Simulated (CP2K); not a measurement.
# CH5BFN (SMILES CNBF) at AM1

What is the vertical singlet–triplet gap of CH5BFN at AM1? 

Program for the calculation: CP2K 2026.2.

1 further run of the same task is left out (set aside as unsound or not needed).

## (1) Starting point

CH5BFN has 9 atoms, charge 0, and is taken as a singlet. As SMILES, `CNBF`. The coordinates come from a GFN2-xTB relaxation. This is one conformer, not always the lowest.

Bond lengths: C1–N2 1.443 Å, N2–B3 1.380 Å, B3–F4 1.338 Å, C1–H5 1.093 Å, C1–H6 1.088 Å, C1–H7 1.093 Å, N2–H8 1.011 Å, B3–H9 1.170 Å. Some angles: C1–N2–B3 128.2°, N2–B3–F4 117.4°, C1–N2–H8 113.1°, B3–N2–H8 118.7°, N2–C1–H5 110.8°, N2–C1–H6 109.1°, N2–C1–H7 110.9°, N2–B3–H9 123.9°, F4–B3–H9 118.8°, H5–C1–H6 108.8°.

## (2) The energy at AM1

Input file run.inp:

```
&FORCE_EVAL
  METHOD QUICKSTEP
  &DFT
    ! Quickstep
    &QS
      METHOD AM1
      EPS_DEFAULT 1.0E-10
      &SE
        &COULOMB
          CUTOFF [angstrom] 50
          RC_RANGE [angstrom] 0
        &END COULOMB
        &EXCHANGE
          CUTOFF [angstrom] 50
          RC_RANGE [angstrom] 0
        &END EXCHANGE
      &END SE
    &END QS
    ! no periodic images
    &POISSON
      PERIODIC NONE
      POISSON_SOLVER ANALYTIC
    &END POISSON
    &SCF
      SCF_GUESS ATOMIC
      EPS_SCF 1.0E-06
      MAX_SCF 150
      ADDED_MOS 2
      &DIAGONALIZATION
        ALGORITHM STANDARD
      &END DIAGONALIZATION
      &MIXING
        METHOD DIRECT_P_MIXING
        ALPHA 0.4
      &END MIXING
    &END SCF
    ! extra output
    &PRINT
      &MOMENTS
        PERIODIC F
        REFERENCE COM
        MAX_MOMENT 1
      &END MOMENTS
      &MO ON
        ENERGIES T
        OCCUPATION_NUMBERS T
        NDIGITS 6
        &EACH
          QS_SCF 0
        &END EACH
        ADD_LAST NUMERIC
      &END MO
      &HIRSHFELD OFF
      &END HIRSHFELD
    &END PRINT
  &END DFT
  &SUBSYS
    &CELL
      ABC 11.6 13.7 13.4
      PERIODIC NONE
    &END CELL
    &COORD
      C     -0.225980     0.946400    -0.641750
      N      0.197030    -0.374050    -0.242090
      B      0.144360    -0.942810     1.014350
      F      0.597620    -2.194780     1.141770
      H     -1.017490     0.890160    -1.394010
      H     -0.606790     1.476390     0.228230
      H      0.609840     1.512690    -1.061200
      H      0.571630    -0.918540    -1.006560
      H     -0.270230    -0.395460     1.961270
    &END COORD
    &TOPOLOGY
      &CENTER_COORDINATES
      &END CENTER_COORDINATES
    &END TOPOLOGY
  &END SUBSYS
&END FORCE_EVAL

&GLOBAL
  PROJECT_NAME run
  RUN_TYPE ENERGY
  PRINT_LEVEL MEDIUM
&END GLOBAL
```

Command:

```bash
$ OMP_NUM_THREADS=1 cp2k.psmp -i run.inp -o run.out
```

Output:

```text
CP2K| version string:                                       CP2K version 2026.2
[...]
 GLOBAL| Method name                                                        CP2K
[...]
 GLOBAL| Run type                                                         ENERGY
[...]
                             - Atoms:                                          9
[...]
                             - Spherical basis functions:                     21
[...]
 Number of electrons:                                                         24
[...]
     1 P_Mix/Diag. 0.40E+00    0.0     0.76247733       -28.9781031103 -2.90E+01
[...]
    16 DIIS/Diag.  0.90E-07    0.0     0.00000032       -35.3276923156 -5.75E-12
  *** SCF run converged in    16 steps ***
  Core-core repulsion energy [eV]:                           1468.61071462004497
  Core Hamiltonian energy [eV]:                             -1557.16276355452715
  Two-electron integral energy [eV]:                        -1745.52669486576428
  Electronic energy [eV]:                                   -2429.92611098740917
  Total energy [eV]:                                         -961.31539636736431
  Atomic reference energy [eV]:                               956.52459282075336
  Heat of formation [kcal/mol]:                              -110.47856309305040
[...]
 SE_DIPOLE| Moment [Debye]          0.37072310      -1.65010060       1.21723775
 SE_DIPOLE| Derivative [a.u.]       0.00000000       0.00000000       0.00000000
 ENERGY| Total FORCE_EVAL ( QS ) energy [hartree]            -35.327692315646253
[...]
```

Run time: 0.42 s. Hardware: 1 thread of Arm Neoverse N1, shared host; peak memory 0.13 GiB.

## (3) The triplet

Input file run.inp:

```
&GLOBAL
 PROJECT run
 RUN_TYPE ENERGY
 PRINT_LEVEL MEDIUM
&END

&FORCE_EVAL
 METHOD Quickstep
 &DFT
  MULTIPLICITY 3
  UNRESTRICTED_KOHN_SHAM T
  ! Quickstep
  &QS
   METHOD AM1
   EPS_DEFAULT 1.0E-10
   &SE
    &COULOMB
     CUTOFF [angstrom] 50
     RC_RANGE [angstrom] 0
    &END
    &EXCHANGE
     CUTOFF [angstrom] 50
     RC_RANGE [angstrom] 0
    &END
   &END
  &END
  ! cluster boundary conditions
  &POISSON
   PERIODIC NONE
   POISSON_SOLVER ANALYTIC
  &END
  ! SCF settings
  &SCF
   SCF_GUESS ATOMIC
   EPS_SCF 1.0E-06
   MAX_SCF 80
   ADDED_MOS 2
   &DIAGONALIZATION
    ALGORITHM STANDARD
   &END
   &MIXING
    METHOD DIRECT_P_MIXING
    ALPHA 0.4
   &END
  &END
  ! extra output
  &PRINT
   &MOMENTS
    PERIODIC F
    REFERENCE COM
    MAX_MOMENT 1
   &END
   &MO ON
    ENERGIES T
    OCCUPATION_NUMBERS T
    NDIGITS 6
    &EACH
     QS_SCF 0
    &END
    ADD_LAST NUMERIC
   &END
   &HIRSHFELD OFF
   &END
  &END
 &END
 ! atoms, cell and kinds
 &SUBSYS
  ! box in angstrom
  &CELL
   ABC 11.6 13.7 13.4
   PERIODIC NONE
  &END
  &COORD
   C     -0.225980     0.946400    -0.641750
   N      0.197030    -0.374050    -0.242090
   B      0.144360    -0.942810     1.014350
   F      0.597620    -2.194780     1.141770
   H     -1.017490     0.890160    -1.394010
   H     -0.606790     1.476390     0.228230
   H      0.609840     1.512690    -1.061200
   H      0.571630    -0.918540    -1.006560
   H     -0.270230    -0.395460     1.961270
  &END
  &TOPOLOGY
   &CENTER_COORDINATES
   &END
  &END
 &END
&END
```

Command:

```bash
$ OMP_NUM_THREADS=1 cp2k.psmp -i run.inp > run.out 2>&1
```

Output:

```text
CP2K| version string:                                       CP2K version 2026.2
[...]
 GLOBAL| Method name                                                        CP2K
[...]
 GLOBAL| Run type                                                         ENERGY
[...]
                             - Atoms:                                          9
[...]
                             - Spherical basis functions:                     21
[...]
 Number of electrons:                                                         13
[...]
     1 P_Mix/Diag. 0.40E+00    0.0     0.43625507       -28.9781031103 -2.90E+01
[...]
    22 DIIS/Diag.  0.20E-06    0.0     0.00000091       -35.1841975753 -2.53E-11
  *** SCF run converged in    22 steps ***
  Core-core repulsion energy [eV]:                           1468.61071462004497
  Core Hamiltonian energy [eV]:                             -1540.76991034394837
  Two-electron integral energy [eV]:                        -1770.50302036508015
  Electronic energy [eV]:                                   -2426.02142052648833
  Total energy [eV]:                                         -957.41070590644335
  Atomic reference energy [eV]:                               956.52459282075336
  Heat of formation [kcal/mol]:                               -20.43425481602936
[...]
 SE_DIPOLE| Moment [Debye]          0.13042514      -1.15199386       1.47218092
 SE_DIPOLE| Derivative [a.u.]       0.00000000       0.00000000       0.00000000
 ENERGY| Total FORCE_EVAL ( QS ) energy [hartree]            -35.184197575301390
[...]
```

Wall time 0.49 s (1 thread of Arm Neoverse N1, shared host); peak memory 0.13 GiB.

## (4) Outcome

At AM1:

| quantity | value |
| --- | --- |
| singlet: total energy | -35.32769 Eh |
| singlet: dipole moment | 2.08 D |
| singlet: HOMO energy | -10.23 eV |
| singlet: LUMO energy | 2.35 eV |
| singlet: HOMO–LUMO gap | 12.58 eV |
| singlet: heat of formation | -110.5 kcal/mol |
| triplet: total energy | -35.18420 Eh |
| triplet: dipole moment | 1.87 D |
| triplet: HOMO energy (highest over α and β) | -6.16 eV |
| triplet: LUMO energy (lowest over α and β) | -1.33 eV |
| triplet: heat of formation | -20.4 kcal/mol |
| vertical energy of the triplet above the singlet | 3.905 eV |

At this shape the triplet lies 3.90 eV (90 kcal/mol) above the singlet.
